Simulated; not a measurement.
# interstitial Li in Zn: molecular dynamics

The plan is to see whether the interstitial stays in its void or moves on. The start is relaxed first. Runs: 160 steps of 1 fs at constant energy, with velocities drawn for 3000 K; 240 steps of 1 fs under a Nosé-Hoover thermostat at 2100 K. The host cell (hcp) has 12 atoms; the extra atom is the last.

Method: DFT PBE, plane waves, PAW, scalar-relativistic, no spin polarisation.

### 1 The system as given

The cell holds 13 atoms (LiZn12): a = 5.320 Å, b = 7.980 Å, c = 4.937 Å, α = 90.00°, β = 90.00°, γ = 120.00°.

Coordinates:

```xyz
13
Lattice="5.3200 0.0000 0.0000 -3.9900 6.9109 0.0000 0.0000 0.0000 4.9370" Properties=species:S:1:pos:R:3 pbc="T T T"
Zn    0.0000    0.0000    0.0000
Zn    0.0000    1.5358    2.4685
Zn   -1.3300    2.3036    0.0000
Zn   -1.3300    3.8394    2.4685
Zn   -2.6600    4.6073    0.0000
Zn   -2.6600    6.1430    2.4685
Zn    2.6600    0.0000    0.0000
Zn    2.6600    1.5358    2.4685
Zn    1.3300    2.3036    0.0000
Zn    1.3300    3.8394    2.4685
Zn    0.0000    4.6073    0.0000
Zn    0.0000    6.1430    2.4685
Li    2.6794    0.0354    3.2205
```

### 2 Relaxing the start

File input.yaml:

```yaml
accuracy: low
crystal:
  lattice:
    - [5.32, 0.0, 0.0]
    - [-3.99, 6.910883, 0.0]
    - [0.0, 0.0, 4.93696]
  atoms:
    - { symbol: Zn, position: [0.0, 0.0, 0.0] }
    - { symbol: Zn, position: [0.1666667, 0.2222222, 0.5] }
    - { symbol: Zn, position: [0.0, 0.3333333, 0.0] }
    - { symbol: Zn, position: [0.1666667, 0.5555556, 0.5] }
    - { symbol: Zn, position: [0.0, 0.6666667, 0.0] }
    - { symbol: Zn, position: [0.1666667, 0.8888889, 0.5] }
    - { symbol: Zn, position: [0.5, 0.0, 0.0] }
    - { symbol: Zn, position: [0.6666667, 0.2222222, 0.5] }
    - { symbol: Zn, position: [0.5, 0.3333333, 0.0] }
    - { symbol: Zn, position: [0.6666667, 0.5555556, 0.5] }
    - { symbol: Zn, position: [0.5, 0.6666667, 0.0] }
    - { symbol: Zn, position: [0.6666667, 0.8888889, 0.5] }
    - { symbol: Li, position: [0.5074938, 0.0051209, 0.6523297] }
basis:
  ecutwfc: 420.0
kpoints:
  mp_grid: { grid: [2, 2, 2] }
hamiltonian:
  xc: pbe
scf:
  occupations: { method: fermi_dirac, width: 0.15 }
  lower_state_search: "off"
relax:
  f_tol: 0.08
  max_steps: 25
  adjacent_minimum: "off"
output:
  write_density: true
  write_potential: true
  elf: true
  volumetric_format: npy
```

The run is started by

```
$ dft run input.yaml --threads 1 --pin off --max-ram 3072MiB --backend cpu --events-out ev --progress --plain --runs-dir out
```

Output, shortened:

```text
Warning: RAYON_NUM_THREADS=1 ignored (pool sized by the plan → 1); use --threads N
band count auto-derived: 91 (N_el = 147.0; filled up to band 74; 89 by the electrons, moments and atoms)
[...]
Pseudopotentials: kind: paw
Pseudopotential: Zn, paw, valence charge 12, recommended cutoff 420 eV (normal), Zn.paw
Pseudopotential: Li, paw, valence charge 3, recommended cutoff 420 eV (normal), Li.paw
Functional definition: PBE
[...]
Crystal: 13 atoms, lattice volume = 181.512 Å³
Basis set: ecut = 420 eV, 3531 PW (Γ), exchange–correlation on 72×108×72 points (8 copies of the dense FFT grid, shifted against one another)
Bands: 91, of which v1, the nominal top of the filled ones, is band 74 counted from 1 (73 counted from 0)
[...]
relax step   5: F+E_penalty+E_count = -40032.15112249 eV  Δ(F+E_penalty+E_count) = -4.525e-1 eV  max|allowed force component| = 6.978e-1 eV/Å  Δτ_max = 0.2000 Å  (7 SCF iters, dr2 threshold 1.00e-4 eV, accepted)
[...]
relax step   7: F+E_penalty+E_count = -40032.47529729 eV  Δ(F+E_penalty+E_count) = -1.637e-1 eV  max|allowed force component| = 2.169e-1 eV/Å  Δτ_max = 0.2000 Å  (8 SCF iters, dr2 threshold 1.12e-5 eV, accepted)
[...]
relax step   8: F+E_penalty+E_count = -40032.57041270 eV  Δ(F+E_penalty+E_count) = -9.512e-2 eV  max|allowed force component| = 1.898e-1 eV/Å  Δτ_max = 0.1940 Å  (8 SCF iters, dr2 threshold 7.12e-6 eV, accepted)
[...]
relax step   9: F+E_penalty+E_count = -40032.61805913 eV  Δ(F+E_penalty+E_count) = -4.765e-2 eV  max|allowed force component| = 6.717e-2 eV/Å  Δτ_max = 0.2000 Å  (6 SCF iters, dr2 threshold 2.30e-5 eV, accepted)
```

### 3 The log goes on: start relaxed

Output, continued:

```text
preconditioner: auto → Kerker (q_TF=auto, 2.634 Å⁻¹)  [metal: Δε(μ)=0.153 eV  Ē_g=11.308 eV  σ=0.150 eV  W_gap=0.24  n_scr=46 (ndim 8)  ℏωp=33.2 eV  f_vac=0.000  D(μ)=3.64/eV (n_scr^D=24)]
relax step  10: F+E_penalty+E_count = -40032.61806388 eV  Δ(F+E_penalty+E_count) = -4.743e-6 eV  max|allowed force component| = 6.746e-2 eV/Å  Δτ_max = 0.0000 Å  (5 SCF iters, accepted)
NSCF: frozen V_eff on 8 k-points
[...]
the band table was solved once a step of the walk had ended and its energy, with any forces and stress, was formed, with the checks that follow a solve (3218 applications of the Hamiltonian). They found nothing against the state; the energy, forces and stress were not computed again (output.eigenvalues in the input reference)
SCF converged after 5 iterations
Free energy (F): -40032.618064 eV
Harris-Foulkes:  -40032.618064 eV  (|F-HF|=3.86e-8)
Internal energy: -40032.354104 eV  (E = F + TS)
E sigma→0 (E₀):  -40032.486084 eV
Entropy (-TS):   -0.263960 eV (-20.305 meV/atom)
Fermi energy:    11.335069 eV
--- Per-component energies (eV) ---
  E_band       = 575.647609
  E_kinetic    = 1605.906983
  E_local      = -18538.858235  (includes V_loc(G=0)·N_el)
  E_nonlocal   = 7284.126877
  E_hartree    = 7786.403062
  E_xc         = -1672.214750
  E_vxc        = -656.856135  (∫ρ·V_xc dr)
  E_paw        = -21906.129277  (= ΣΔE_a)
  E_vpaw       = -4691.465297  (= ΣTr[D̂ρ^β])
  E_aug_tail   = -0.004315  (compensation charges beyond the density's cutoff)
  E_ewald      = -14591.584450
  E_smearing   = -0.263960  (= −TS)
  E_closure    = -0.000000  (closes the sum)
  Σ components = -40032.618064   (vs F -40032.618064, Δ=0.00e0)
--- Forces (eV/Å), atoms counted from 1 ---
  atom   1  Zn    -0.05178759    -0.00056826     0.02178493
  atom   2  Zn     0.02522301     0.01572465    -0.02624921
  atom   3  Zn    -0.00024388    -0.01116225     0.01119637
  atom   4  Zn    -0.00297806     0.02509255    -0.03116071
  atom   5  Zn    -0.04613396    -0.04888096    -0.00142829
  atom   6  Zn    -0.00411369    -0.03998620    -0.02837259
  atom   7  Zn     0.02239988     0.01389291     0.00634847
  atom   8  Zn     0.01089784     0.03234664    -0.05676331
  atom   9  Zn     0.01285123     0.01852770    -0.01663765
  atom  10  Zn     0.05570546     0.01210871     0.00008106
  atom  11  Zn     0.04422011     0.01574321     0.04210459
  atom  12  Zn    -0.03211201    -0.03773906     0.01163067
  atom  13  Li    -0.03393407     0.00488852     0.06745434
  max |Σ_I F_I| component: 1.18e-5 eV/Å
--- Band table (eV; the first three rows and the last of 8) ---
  k-point 0: bands = ["-34.6723", "0.8687", "2.9107", "2.9440", "2.9971", "3.0132", "3.0642", "3.1040", "3.1617", "3.1779", "3.2351", "3.2569", "3.3041", "3.3203", "3.3516", "3.3734", "3.4265", "3.4594", "3.4703", "3.5133", "3.5576", "3.5897", "3.6214", "3.6690", "3.6919", "3.7082", "3.7457", "3.7477", "3.7864", "3.8333", "3.8448", "3.8614", "3.8735", "3.8962", "3.9493", "3.9628", "3.9753", "3.9794", "4.0062", "4.0257", "4.0334", "4.0502", "4.0961", "4.1481", "4.1551", "4.1704", "4.1939", "4.2266", "4.2368", "4.2583", "4.2877", "4.3226", "4.3566", "4.3677", "4.3893", "4.4231", "4.4408", "4.4587", "4.4788", "4.4864", "4.5412", "4.5746", "4.9120", "4.9963", "7.0057", "7.2291", "7.9039", "8.1104", "8.5759", "9.2330", "10.3671", "10.6889", "11.4606", "11.5583", "11.9603", "12.3317", "13.2341", "13.3720", "13.5519", "14.2457", "14.3098", "14.4378", "14.7986", "15.1373", "15.5173", "16.6224", "16.8084", "17.2891", "17.7309", "18.2265", "18.7750"]
  k-point 1: bands = ["-34.6722", "2.0714", "2.3302", "2.9169", "2.9912", "3.0084", "3.0516", "3.0818", "3.1484", "3.1715", "3.2350", "3.2600", "3.2929", "3.3003", "3.3251", "3.3608", "3.3914", "3.4224", "3.4291", "3.4800", "3.5242", "3.5577", "3.5834", "3.6194", "3.6384", "3.6584", "3.6925", "3.7354", "3.7606", "3.7975", "3.8395", "3.8563", "3.8703", "3.8892", "3.9468", "3.9736", "4.0104", "4.0348", "4.0508", "4.0852", "4.1102", "4.1522", "4.1718", "4.1830", "4.1999", "4.2108", "4.2582", "4.2704", "4.2848", "4.3134", "4.3314", "4.3681", "4.3826", "4.3918", "4.4092", "4.4203", "4.4345", "4.4479", "4.4725", "4.5110", "4.5315", "4.5429", "4.5785", "6.0528", "6.2062", "6.3560", "6.6598", "8.4832", "8.6157", "8.7163", "9.0659", "9.6934", "9.9137", "10.9982", "11.4713", "13.2016", "13.5746", "13.9566", "14.3131", "15.3547", "15.5740", "16.0379", "16.1744", "16.3163", "16.8723", "18.1116", "18.2165", "18.4169", "18.4905", "18.8465", "18.9776"]
  k-point 2: bands = ["-34.6723", "1.4986", "1.8070", "2.9350", "3.0121", "3.0506", "3.0885", "3.1198", "3.1697", "3.1792", "3.2276", "3.2485", "3.2960", "3.3280", "3.3433", "3.3742", "3.3966", "3.4250", "3.4288", "3.5239", "3.5669", "3.5839", "3.5941", "3.6433", "3.6651", "3.7019", "3.7088", "3.7541", "3.7999", "3.8211", "3.8280", "3.8625", "3.8743", "3.9094", "3.9272", "3.9493", "3.9718", "3.9759", "4.0035", "4.0188", "4.0414", "4.0678", "4.0969", "4.1206", "4.1437", "4.1612", "4.1789", "4.1884", "4.2349", "4.2400", "4.2741", "4.2971", "4.3185", "4.3513", "4.3653", "4.3852", "4.4146", "4.4378", "4.4896", "4.5113", "4.5201", "4.5317", "4.5650", "7.0862", "7.2159", "8.1985", "8.3680", "8.4778", "8.5802", "8.8346", "8.9143", "9.1321", "10.0006", "11.5543", "12.4048", "13.1586", "13.3033", "13.6454", "14.1077", "14.3771", "14.6329", "14.8232", "15.0308", "15.1790", "15.3506", "16.1005", "16.4766", "16.9627", "17.7015", "17.7580", "18.2648"]
  k-point 7: bands = ["-34.6722", "2.7746", "2.8080", "3.0060", "3.0069", "3.0651", "3.0864", "3.1159", "3.1850", "3.2080", "3.2294", "3.2572", "3.2744", "3.3193", "3.3683", "3.3833", "3.4239", "3.4362", "3.4651", "3.4893", "3.5085", "3.5572", "3.5831", "3.6060", "3.6501", "3.6650", "3.6811", "3.7399", "3.7829", "3.7908", "3.8135", "3.8519", "3.8556", "3.8766", "3.9235", "3.9436", "3.9541", "3.9774", "4.0110", "4.0585", "4.0834", "4.0910", "4.1387", "4.1451", "4.1548", "4.2049", "4.2334", "4.2652", "4.2673", "4.2831", "4.3142", "4.3373", "4.3479", "4.3711", "4.3878", "4.4307", "4.4559", "4.4901", "4.4974", "4.5195", "4.5588", "4.7644", "4.8462", "4.8551", "5.1380", "6.7643", "6.9227", "6.9614", "7.2379", "8.2625", "8.4729", "8.6734", "9.4237", "14.8433", "14.9877", "15.4275", "15.6119", "15.8632", "15.9568", "16.0167", "16.2393", "16.4233", "16.6256", "16.7312", "16.9032", "17.0452", "17.4657", "17.6914", "17.8803", "18.2366", "18.7194"]
--- Relaxed structure (10 steps of the walk, 10 accepted, 0 SCFs on fresh bases) ---
  F+E_penalty+E_count = -40032.61806388 eV   max|allowed force component| = 6.746e-2 eV/Å
  atoms:
    - { symbol: Zn, position: [0.012481069364262402, 0.013720554941197614, 0.0003486599269586274] }
    - { symbol: Zn, position: [0.16836706201707763, 0.2015355670440362, 0.481144620671916] }
    - { symbol: Zn, position: [-0.0058454693426252535, 0.33900067268543344, -0.09826794637874961] }
    - { symbol: Zn, position: [0.20402977942606726, 0.5746081482464008, 0.4679394986767797] }
    - { symbol: Zn, position: [0.035459638239752345, 0.6798418192689865, -0.06327569893244854] }
    - { symbol: Zn, position: [0.06106101792800356, 0.8345844038822094, 0.4217120619978219] }
    - { symbol: Zn, position: [0.510302288927465, -0.043300010794929344, 0.1508856446101199] }
    - { symbol: Zn, position: [0.760595456184491, 0.2690299524787812, 0.378737709767721] }
    - { symbol: Zn, position: [0.4893419164852849, 0.33989402081579273, 0.022670831288744954] }
    - { symbol: Zn, position: [0.6368813012631427, 0.516607465190368, 0.5507086571503769] }
    - { symbol: Zn, position: [0.5219729347368244, 0.6585735217267901, 0.020419685980218195] }
    - { symbol: Zn, position: [0.66544248862009, 0.8815278249527368, 0.5943258935717437] }
    - { symbol: Li, position: [0.4474045161501644, 0.07283035956219769, 0.7249800816687968] }
```

It took 77 s on 1 thread of Arm Neoverse V2, shared host; peak memory 0.48 GiB.

Relaxation path:

```
step  energy from step 1 (eV/cell)  largest force component (eV/Å)
   1                        0.0000                          6.5064
   2                       -2.1944                          4.7694
   3                       -4.3624                          3.2890
   4                       -5.4344                          1.6514
   5                       -5.8870                          0.6978
   6                       -6.0475                          0.2716
   7                       -6.2111                          0.2169
   8                       -6.3063                          0.1898
   9                       -6.3539                          0.0672
  10                       -6.3539                          0.0675
```

Step 1 is the start. Step 10 solves the same geometry again.


### 4 Run 1

160 steps of 1 fs at constant energy, with velocities drawn for 3000 K, from the relaxed start.

File input.yaml:

```yaml
accuracy: low
crystal:
  lattice:
    - [5.32, 0.0, 0.0]
    - [-3.99, 6.910883, 0.0]
    - [0.0, 0.0, 4.93696]
  atoms:
    - { symbol: Zn, position: [0.01248107, 0.01372055, 0.00034866] }
    - { symbol: Zn, position: [0.16836706, 0.20153557, 0.48114462] }
    - { symbol: Zn, position: [-0.00584547, 0.33900067, -0.09826795] }
    - { symbol: Zn, position: [0.20402978, 0.57460815, 0.4679395] }
    - { symbol: Zn, position: [0.03545964, 0.67984182, -0.0632757] }
    - { symbol: Zn, position: [0.06106102, 0.8345844, 0.42171206] }
    - { symbol: Zn, position: [0.51030229, -0.04330001, 0.15088564] }
    - { symbol: Zn, position: [0.76059546, 0.26902995, 0.37873771] }
    - { symbol: Zn, position: [0.48934192, 0.33989402, 0.02267083] }
    - { symbol: Zn, position: [0.6368813, 0.51660747, 0.55070866] }
    - { symbol: Zn, position: [0.52197293, 0.65857352, 0.02041969] }
    - { symbol: Zn, position: [0.66544249, 0.88152782, 0.59432589] }
    - { symbol: Li, position: [0.44740452, 0.07283036, 0.72498008] }
basis:
  ecutwfc: 420.0
kpoints:
  mp_grid: { grid: [2, 2, 2] }
hamiltonian:
  xc: pbe
scf:
  occupations: { method: fermi_dirac, width: 0.15 }
  lower_state_search: "off"
md:
  timestep: 1
  n_steps: 160
  ensemble: nve
  temperature: 3000.0
  initial_velocities: maxwell_boltzmann
  seed: 242130
```

The run is started by

```
$ dft run input.yaml --threads 1 --pin off --max-ram 3072MiB --backend cpu --events-out ev --progress --plain --runs-dir out
```

Output, shortened:

```text
Warning: md: disabling space-group detection — thermal motion breaks the input geometry's symmetry, so no spatial operation reduces the k-mesh or symmetrises the density; time reversal is kept, so that k and −k are solved as one point where they differ and the mesh holds both, and exact [...]
Warning: RAYON_NUM_THREADS=1 ignored (pool sized by the plan → 1); use --threads N
band count auto-derived: 91 (N_el = 147.0; filled up to band 74; 89 by the electrons, moments and atoms)
[...]
[... 2 set-up lines as earlier in the session ...]
[...]
md step    20: t =    20.00 fs  T =  2318.2 K  F+E_penalty+E_count = -40031.56012367 eV  E_kin = 3.595775 eV  conserved = -40027.96434820 eV  (8 SCF iters)
[...]
md step    30: t =    30.00 fs  T =  1811.7 K  F+E_penalty+E_count = -40030.77434064 eV  E_kin = 2.810187 eV  conserved = -40027.96415333 eV  (8 SCF iters)
[...]
md step    38: t =    38.00 fs  T =  1536.7 K  F+E_penalty+E_count = -40030.34770870 eV  E_kin = 2.383620 eV  conserved = -40027.96408844 eV  (3 SCF iters)
md step    39: t =    39.00 fs  T =  1513.9 K  F+E_penalty+E_count = -40030.31239526 eV  E_kin = 2.348308 eV  conserved = -40027.96408745 eV  (3 SCF iters)
```

(Continued in part 2 of 3.)
